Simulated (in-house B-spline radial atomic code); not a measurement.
# Cs¹⁵⁺: excited configurations in jj coupling

Wanted: excitation energies of Cs¹⁵⁺ as differences of total energies (ΔSCF).

Program: in-house B-spline radial atomic code version 1. Level of theory: Dirac-Hartree-Fock, average of configuration, Fermi nucleus, basis-set limit. These are calculated values, not measurements, unless marked.

### 1 The system

```
element       : caesium (Z = 55)
charge        : +15
electrons     : 40
configuration : 1s2 2s2 2p6 3s2 3p6 3d10 4s2 4p6 4d-4
Hamiltonian   : Dirac-Coulomb
nucleus       : Fermi, rms radius 4.804 fm
```

In configurations, a minus sign after the shell means j = l − 1/2 and a plus sign j = l + 1/2; the count of electrons follows.

The run's settings:

```ini
Z = 55
electrons = 40.0
configuration = 1s2 2s2 2p6 3s2 3p6 3d10 4s2 4p6 4d-4
hamiltonian = dirac
method = hf
spin_polarised = False
nucleus = fermi
rms_radius = 4.8041
mass_number = 133
atomic_mass = 132.905451958
speed_of_light = 137.035999084
```

From the earlier run of the reference: total energy -7705.833353 hartree. Levels, eight at most:

```
orbital  occupation  energy (eV)  <r> (bohr)
  3p1/2           2     -1424.86      0.2865
  3p3/2           4     -1353.91      0.2976
  3d3/2           4     -1096.72      0.2684
  3d5/2           6     -1078.33      0.2728
  4s1/2           2      -550.01      0.6640
  4p1/2           2      -496.41      0.6793
  4p3/2           4      -470.14      0.7003
  4d3/2           4      -382.92      0.7314
```

### 2 Run with 1s2 2s2 2p6 3s2 3p6 3d10 4s2 4p-1 4p+4 4d-3 4d+1 6p-1

The settings differ from step 1 so:

```diff
@@ -2,3 +2,3 @@
 electrons = 40.0
-configuration = 1s2 2s2 2p6 3s2 3p6 3d10 4s2 4p6 4d-4
+configuration = 1s2 2s2 2p6 3s2 3p6 3d10 4s2 4p-1 4p+4 4d-3 4d+1 6p-1
 hamiltonian = dirac
```

Main fields of the result record, rounded:

```text
{
  "status": "converged",
  "iterations": 12,
  "energy [hartree]": {"total": -7693.10287567, "kinetic": 8197.4253073, "nuclear": -18190.1617196, "coulomb": 2474.11597597, "exact_exchange": -174.482439327},
  "breit [hartree]": {"gaunt": 6.825845, "retardation": -0.704464, "frequency_dependence": -0.07156112},
  "qed [hartree]": {"self_energy": 4.689669, "uehling": -0.6603043, "wichmann_kroll": 0.01613182},
  "recoil [hartree]": 0.02138996,
  "total_with_corrections [hartree]": -7682.98616957,
  "orbitals [hartree, bohr; first row names the columns]": [
    ["name", "occ", "eps", "<r>"],
    ["1s1/2", 2.0, -1343.5179, 0.026103],
    ["2s1/2", 2.0, -225.82896, 0.11149],
    ["2p1/2", 2.0, -212.73759, 0.094095],
    ["2p3/2", 4.0, -199.70837, 0.0999],
    ["3s1/2", 2.0, -58.725325, 0.29592],
    ["3p1/2", 2.0, -53.202369, 0.2867],
    ["3p3/2", 4.0, -50.646019, 0.29729],
    ["3d3/2", 4.0, -41.15841, 0.26855],
    ["3d5/2", 6.0, -40.548369, 0.27238],
    ["4s1/2", 2.0, -20.783724, 0.6593],
    ["4p1/2", 1.0, -18.674365, 0.67387],
    ["4p3/2", 4.0, -17.95371, 0.6936],
    ["4d3/2", 3.0, -14.594212, 0.72187],
    ["4d5/2", 1.0, -14.551567, 0.727],
    ["6p1/2", 1.0, -5.7127887, 2.1393]
  ],
  "sum_r [bohr^k]": {"-1": 330.7352, "1": 15.72459, "2": 12.91613},
  "energy_minus_base [hartree]": 12.7304775,
  "energy_minus_base_with_corrections [hartree]": 12.7118839
}
```

It took 1.2 s on 1 thread, shared host.

energy_minus_base is the energy less that of the reference run.

### 3 1s2 2s2 2p6 3s2 3p6 3d10 4s2 4p6 4d-3 8p+1

The settings differ from step 2 so:

```diff
@@ -2,3 +2,3 @@
 electrons = 40.0
-configuration = 1s2 2s2 2p6 3s2 3p6 3d10 4s2 4p-1 4p+4 4d-3 4d+1 6p-1
+configuration = 1s2 2s2 2p6 3s2 3p6 3d10 4s2 4p6 4d-3 8p+1
 hamiltonian = dirac
```

Result record:

```text
{
  "status": "converged",
  "iterations": 9,
  "energy [hartree]": {"total": -7694.50377389, "kinetic": 8200.26703285, "nuclear": -18186.5282705, "coulomb": 2467.97185013, "exact_exchange": -176.214386406},
  "breit [hartree]": {"gaunt": 6.842589, "retardation": -0.7061011, "frequency_dependence": -0.07149393},
  "qed [hartree]": {"self_energy": 4.68974, "uehling": -0.6603515, "wichmann_kroll": 0.01613323},
  "recoil [hartree]": 0.02138603,
  "total_with_corrections [hartree]": -7684.37187183,
  "orbitals [hartree, bohr; first row names the columns]": [
    ["name", "occ", "eps", "<r>"],
    ["1s1/2", 2.0, -1343.6191, 0.026104],
    ["2s1/2", 2.0, -226.01997, 0.1115],
    ["2p1/2", 2.0, -212.94983, 0.094088],
    ["2p3/2", 4.0, -199.88175, 0.099903],
    ["3s1/2", 2.0, -58.924778, 0.29591],
    ["3p1/2", 2.0, -53.440976, 0.28621],
    ["3p3/2", 4.0, -50.83617, 0.29726],
    ["3d3/2", 4.0, -41.369482, 0.26856],
    ["3d5/2", 6.0, -40.723931, 0.27242],
    ["4s1/2", 2.0, -21.073456, 0.65913],
    ["4p1/2", 2.0, -19.01852, 0.67342],
    ["4p3/2", 4.0, -18.12979, 0.69375],
    ["4d3/2", 3.0, -14.911577, 0.72057],
    ["8p3/2", 1.0, -2.7060235, 4.3925]
  ],
  "sum_r [bohr^k]": {"-1": 330.6692, "1": 17.91935, "2": 29.20857},
  "energy_minus_base [hartree]": 11.3295793,
  "energy_minus_base_with_corrections [hartree]": 11.3261817
}
```

Run time: 0.85 s. Hardware: 1 thread, shared host.

### 4 Configuration 1s2 2s2 2p6 3s2 3p6 3d10 4s2 4p6 4d-2 4d+1 6p-1

The settings differ from step 3 so:

```diff
@@ -2,3 +2,3 @@
 electrons = 40.0
-configuration = 1s2 2s2 2p6 3s2 3p6 3d10 4s2 4p6 4d-3 8p+1
+configuration = 1s2 2s2 2p6 3s2 3p6 3d10 4s2 4p6 4d-2 4d+1 6p-1
 hamiltonian = dirac
```

Result record:

```text
{
  "status": "converged",
  "iterations": 9,
  "energy [hartree]": {"total": -7697.17607131, "kinetic": 8202.93275088, "nuclear": -18202.0243537, "coulomb": 2477.32632014, "exact_exchange": -175.410788644},
  "breit [hartree]": {"gaunt": 6.841582, "retardation": -0.7064045, "frequency_dependence": -0.07149754},
  "qed [hartree]": {"self_energy": 4.689965, "uehling": -0.6603539, "wichmann_kroll": 0.01613333},
  "recoil [hartree]": 0.02139031,
  "total_with_corrections [hartree]": -7687.04525685,
  "orbitals [hartree, bohr; first row names the columns]": [
    ["name", "occ", "eps", "<r>"],
    ["1s1/2", 2.0, -1343.3407, 0.026104],
    ["2s1/2", 2.0, -225.75052, 0.1115],
    ["2p1/2", 2.0, -212.65855, 0.09408],
    ["2p3/2", 4.0, -199.62374, 0.099909],
    ["3s1/2", 2.0, -58.66307, 0.29593],
    ["3p1/2", 2.0, -53.175293, 0.28616],
    ["3p3/2", 4.0, -50.57726, 0.29732],
    ["3d3/2", 4.0, -41.072575, 0.26869],
    ["3d5/2", 6.0, -40.48295, 0.27239],
    ["4s1/2", 2.0, -20.827031, 0.65945],
    ["4p1/2", 2.0, -18.676262, 0.67369],
    ["4p3/2", 4.0, -17.933558, 0.69411],
    ["4d3/2", 2.0, -14.65564, 0.72146],
    ["4d5/2", 1.0, -14.52261, 0.72799],
    ["6p1/2", 1.0, -5.5175166, 2.1426]
  ],
  "sum_r [bohr^k]": {"-1": 330.9509, "1": 15.68174, "2": 12.8457},
  "energy_minus_base [hartree]": 8.65728186,
  "energy_minus_base_with_corrections [hartree]": 8.65279664
}
```

It took 0.89 s on 1 thread, shared host.

### 5 Configuration 1s2 2s2 2p6 3s2 3p6 3d10 4s2 4p-2 4p+3 4d-1 4d+3 5g+1

The settings differ from step 4 so:

```diff
@@ -2,3 +2,3 @@
 electrons = 40.0
-configuration = 1s2 2s2 2p6 3s2 3p6 3d10 4s2 4p6 4d-2 4d+1 6p-1
+configuration = 1s2 2s2 2p6 3s2 3p6 3d10 4s2 4p-2 4p+3 4d-1 4d+3 5g+1
 hamiltonian = dirac
```

Result record:

```text
{
  "status": "converged",
  "iterations": 9,
  "energy [hartree]": {"total": -7693.28433154, "kinetic": 8198.24378304, "nuclear": -18195.518374, "coulomb": 2478.07621618, "exact_exchange": -174.085956739},
  "breit [hartree]": {"gaunt": 6.823111, "retardation": -0.7039751, "frequency_dependence": -0.07097465},
  "qed [hartree]": {"self_energy": 4.68942, "uehling": -0.6603747, "wichmann_kroll": 0.01613365},
  "recoil [hartree]": 0.0213839,
  "total_with_corrections [hartree]": -7683.16960711,
  "orbitals [hartree, bohr; first row names the columns]": [
    ["name", "occ", "eps", "<r>"],
    ["1s1/2", 2.0, -1343.4271, 0.026103],
    ["2s1/2", 2.0, -225.73358, 0.11149],
    ["2p1/2", 2.0, -212.62431, 0.094061],
    ["2p3/2", 4.0, -199.62717, 0.099914],
    ["3s1/2", 2.0, -58.60828, 0.29591],
    ["3p1/2", 2.0, -53.115131, 0.28608],
    ["3p3/2", 4.0, -50.515163, 0.29779],
    ["3d3/2", 4.0, -40.987902, 0.26873],
    ["3d5/2", 6.0, -40.473044, 0.27217],
    ["4s1/2", 2.0, -20.651106, 0.65907],
    ["4p1/2", 2.0, -18.443863, 0.67355],
    ["4p3/2", 3.0, -17.945901, 0.69264],
    ["4d3/2", 1.0, -14.525878, 0.72066],
    ["4d5/2", 3.0, -14.377423, 0.72787],
    ["5g9/2", 1.0, -5.2321975, 1.6345]
  ],
  "sum_r [bohr^k]": {"-1": 330.8326, "1": 15.20799, "2": 10.73555},
  "energy_minus_base [hartree]": 12.5490216,
  "energy_minus_base_with_corrections [hartree]": 12.5284464
}
```

Wall time 0.94 s (1 thread, shared host).

### 6 1s2 2s2 2p6 3s2 3p6 3d10 4s2 4p-1 4p+4 4d-3 4d+1 6s1

The settings differ from step 5 so:

```diff
@@ -2,3 +2,3 @@
 electrons = 40.0
-configuration = 1s2 2s2 2p6 3s2 3p6 3d10 4s2 4p-2 4p+3 4d-1 4d+3 5g+1
+configuration = 1s2 2s2 2p6 3s2 3p6 3d10 4s2 4p-1 4p+4 4d-3 4d+1 6s1
 hamiltonian = dirac
```

Result record:

```text
{
  "status": "converged",
  "iterations": 9,
  "energy [hartree]": {"total": -7693.48249516, "kinetic": 8197.84592744, "nuclear": -18191.5811758, "coulomb": 2474.75465493, "exact_exchange": -174.501901721},
  "breit [hartree]": {"gaunt": 6.824415, "retardation": -0.7042185, "frequency_dependence": -0.07155654},
  "qed [hartree]": {"self_energy": 4.691571, "uehling": -0.6605472, "wichmann_kroll": 0.01613762},
  "recoil [hartree]": 0.02139803,
  "total_with_corrections [hartree]": -7683.36529627,
  "orbitals [hartree, bohr; first row names the columns]": [
    ["name", "occ", "eps", "<r>"],
    ["1s1/2", 2.0, -1343.5072, 0.026103],
    ["2s1/2", 2.0, -225.81687, 0.11149],
    ["2p1/2", 2.0, -212.71964, 0.094096],
    ["2p3/2", 4.0, -199.69481, 0.099899],
    ["3s1/2", 2.0, -58.712409, 0.29589],
    ["3p1/2", 2.0, -53.181278, 0.28671],
    ["3p3/2", 4.0, -50.630346, 0.29728],
    ["3d3/2", 4.0, -41.140535, 0.26855],
    ["3d5/2", 6.0, -40.532073, 0.27237],
    ["4s1/2", 2.0, -20.772167, 0.65907],
    ["4p1/2", 1.0, -18.838157, 0.67258],
    ["4p3/2", 4.0, -17.938425, 0.69361],
    ["4d3/2", 3.0, -14.575777, 0.72192],
    ["4d5/2", 1.0, -14.53561, 0.72705],
    ["6s1/2", 1.0, -5.9006107, 2.0573]
  ],
  "sum_r [bohr^k]": {"-1": 330.761, "1": 15.64103, "2": 12.51247},
  "energy_minus_base [hartree]": 12.350858,
  "energy_minus_base_with_corrections [hartree]": 12.3327572
}
```

Wall time 0.87 s (1 thread, shared host).

### 7 1s2 2s2 2p6 3s2 3p6 3d10 4s2 4p6 4d-1 4d+3

The settings differ from step 6 so:

```diff
@@ -2,3 +2,3 @@
 electrons = 40.0
-configuration = 1s2 2s2 2p6 3s2 3p6 3d10 4s2 4p-1 4p+4 4d-3 4d+1 6s1
+configuration = 1s2 2s2 2p6 3s2 3p6 3d10 4s2 4p6 4d-1 4d+3
 hamiltonian = dirac
```

Result record:

```text
{
  "status": "converged",
  "iterations": 9,
  "energy [hartree]": {"total": -7705.45378821, "kinetic": 8210.52080554, "nuclear": -18247.0281458, "coulomb": 2507.51188269, "exact_exchange": -176.458330642},
  "breit [hartree]": {"gaunt": 6.837373, "retardation": -0.706664, "frequency_dependence": -0.07153208},
  "qed [hartree]": {"self_energy": 4.689636, "uehling": -0.6602605, "wichmann_kroll": 0.01613099},
  "recoil [hartree]": 0.02138799,
  "total_with_corrections [hartree]": -7695.32771659,
  "orbitals [hartree, bohr; first row names the columns]": [
    ["name", "occ", "eps", "<r>"],
    ["1s1/2", 2.0, -1342.504, 0.026104],
    ["2s1/2", 2.0, -224.89404, 0.11151],
    ["2p1/2", 2.0, -211.76496, 0.094078],
    ["2p3/2", 4.0, -198.7875, 0.099921],
    ["3s1/2", 2.0, -57.872314, 0.29614],
    ["3p1/2", 2.0, -52.365652, 0.28638],
    ["3p3/2", 4.0, -49.794922, 0.29765],
    ["3d3/2", 4.0, -40.229825, 0.26913],
    ["3d5/2", 6.0, -39.722549, 0.2726],
    ["4s1/2", 2.0, -20.227229, 0.66377],
    ["4p1/2", 2.0, -17.951489, 0.67955],
    ["4p3/2", 4.0, -17.441476, 0.69954],
    ["4d3/2", 1.0, -14.046286, 0.7309],
    ["4d5/2", 3.0, -13.948128, 0.73736]
  ],
  "sum_r [bohr^k]": {"-1": 331.7691, "1": 14.35856, "2": 8.481789},
  "energy_minus_base [hartree]": 0.379564953,
  "energy_minus_base_with_corrections [hartree]": 0.3703369
}
```

Wall time 0.55 s (1 thread, shared host).

### 8 Run with 1s2 2s2 2p6 3s2 3p6 3d10 4s2 4p6 4d-3 4d+1

The settings differ from step 7 so:

```diff
@@ -2,3 +2,3 @@
 electrons = 40.0
-configuration = 1s2 2s2 2p6 3s2 3p6 3d10 4s2 4p6 4d-1 4d+3
+configuration = 1s2 2s2 2p6 3s2 3p6 3d10 4s2 4p6 4d-3 4d+1
 hamiltonian = dirac
```

Result record:

```text
{
  "status": "converged",
  "iterations": 9,
  "energy [hartree]": {"total": -7705.68611712, "kinetic": 8211.18473349, "nuclear": -18248.5810394, "coulomb": 2508.68920007, "exact_exchange": -176.979011337},
  "breit [hartree]": {"gaunt": 6.843723, "retardation": -0.7066639, "frequency_dependence": -0.07141883},
  "qed [hartree]": {"self_energy": 4.688981, "uehling": -0.6602554, "wichmann_kroll": 0.01613087},
  "recoil [hartree]": 0.02138817,
  "total_with_corrections [hartree]": -7695.55423166,
  "orbitals [hartree, bohr; first row names the columns]": [
    ["name", "occ", "eps", "<r>"],
    ["1s1/2", 2.0, -1342.4751, 0.026104],
    ["2s1/2", 2.0, -224.86987, 0.11151],
    ["2p1/2", 2.0, -211.78757, 0.094093],
    ["2p3/2", 4.0, -198.73658, 0.099916],
    ["3s1/2", 2.0, -57.854591, 0.29615],
    ["3p1/2", 2.0, -52.364244, 0.28647],
    ["3p3/2", 4.0, -49.769041, 0.2976],
    ["3d3/2", 4.0, -40.279434, 0.26894],
    ["3d5/2", 6.0, -39.660145, 0.27275],
    ["4s1/2", 2.0, -20.21767, 0.66389],
    ["4p1/2", 2.0, -18.145977, 0.67936],
    ["4p3/2", 4.0, -17.332296, 0.70006],
    ["4d3/2", 3.0, -14.063868, 0.73093],
    ["4d5/2", 1.0, -13.923905, 0.73785]
  ],
  "sum_r [bohr^k]": {"-1": 331.7974, "1": 14.34837, "2": 8.464778},
  "energy_minus_base [hartree]": 0.147236042,
  "energy_minus_base_with_corrections [hartree]": 0.143821832
}
```

Wall time 0.55 s (1 thread, shared host).

### 9 1s2 2s2 2p6 3s2 3p6 3d10 4s2 4p6 4d+4

The settings differ from step 8 so:

```diff
@@ -2,3 +2,3 @@
 electrons = 40.0
-configuration = 1s2 2s2 2p6 3s2 3p6 3d10 4s2 4p6 4d-3 4d+1
+configuration = 1s2 2s2 2p6 3s2 3p6 3d10 4s2 4p6 4d+4
 hamiltonian = dirac
```

Result record:

```text
{
  "status": "converged",
  "iterations": 9,
  "energy [hartree]": {"total": -7705.36871428, "kinetic": 8210.21969494, "nuclear": -18246.3150783, "coulomb": 2507.93712664, "exact_exchange": -177.210457576},
  "breit [hartree]": {"gaunt": 6.834708, "retardation": -0.7066651, "frequency_dependence": -0.07158875},
  "qed [hartree]": {"self_energy": 4.689963, "uehling": -0.6602628, "wichmann_kroll": 0.01613105},
  "recoil [hartree]": 0.02138793,
  "total_with_corrections [hartree]": -7695.24504085,
  "orbitals [hartree, bohr; first row names the columns]": [
    ["name", "occ", "eps", "<r>"],
    ["1s1/2", 2.0, -1342.5173, 0.026104],
    ["2s1/2", 2.0, -224.90497, 0.1115],
    ["2p1/2", 2.0, -211.75247, 0.09407],
    ["2p3/2", 4.0, -198.8118, 0.099924],
    ["3s1/2", 2.0, -57.880267, 0.29613],
    ["3p1/2", 2.0, -52.365446, 0.28633],
    ["3p3/2", 4.0, -49.806966, 0.29767],
    ["3d3/2", 4.0, -40.204137, 0.26923],
    ["3d5/2", 6.0, -39.75287, 0.27252],
    ["4s1/2", 2.0, -20.231537, 0.66371],
    ["4p1/2", 2.0, -17.85375, 0.67966],
    ["4p3/2", 4.0, -17.495642, 0.69928],
    ["4d5/2", 4.0, -13.959808, 0.73713]
  ],
  "sum_r [bohr^k]": {"-1": 331.7562, "1": 14.36311, "2": 8.489313},
  "energy_minus_base [hartree]": 0.464638882,
  "energy_minus_base_with_corrections [hartree]": 0.453012641
}
```

Run time: 0.51 s. Hardware: 1 thread, shared host.

### 10 The excitation energies

| net move | configuration | energy above the reference (eV) | with Breit, QED, recoil (eV) | largest <r> (bohr) |
| --- | --- | --- | --- | --- |
| 4d3/2 → 4d5/2 | 1s2 2s2 2p6 3s2 3p6 3d10 4s2 4p6 4d-3 4d+1 | 4.006 | 3.914 | 0.738 |
| 3×4d3/2 → 3×4d5/2 | 1s2 2s2 2p6 3s2 3p6 3d10 4s2 4p6 4d-1 4d+3 | 10.328 | 10.077 | 0.737 |
| 4×4d3/2 → 4×4d5/2 | 1s2 2s2 2p6 3s2 3p6 3d10 4s2 4p6 4d+4 | 12.643 | 12.327 | 0.737 |
| 2×4d3/2 → 4d5/2, 6p1/2 | 1s2 2s2 2p6 3s2 3p6 3d10 4s2 4p6 4d-2 4d+1 6p-1 | 235.58 | 235.45 | 2.14 |
| 4d3/2 → 8p3/2 | 1s2 2s2 2p6 3s2 3p6 3d10 4s2 4p6 4d-3 8p+1 | 308.29 | 308.20 | 4.39 |
| 4d3/2, 4p1/2 → 4d5/2, 6s | 1s2 2s2 2p6 3s2 3p6 3d10 4s2 4p-1 4p+4 4d-3 4d+1 6s1 | 336.08 | 335.59 | 2.06 |
| 3×4d3/2, 4p3/2 → 3×4d5/2, 5g9/2 | 1s2 2s2 2p6 3s2 3p6 3d10 4s2 4p-2 4p+3 4d-1 4d+3 5g+1 | 341.48 | 340.92 | 1.63 |
| 4d3/2, 4p1/2 → 4d5/2, 6p1/2 | 1s2 2s2 2p6 3s2 3p6 3d10 4s2 4p-1 4p+4 4d-3 4d+1 6p-1 | 346.41 | 345.91 | 2.14 |

At the bottom stands 4d3/2 → 4d5/2 (4.006 eV), at the top 4d3/2, 4p1/2 → 4d5/2, 6p1/2 (346.41 eV). Two partly filled shells share a symmetry and can mix in the average, which may lower the energy, for: 4d3/2, 4p1/2 → 4d5/2, 6p1/2. These are averages over configurations, without correlation, not spectroscopic levels.
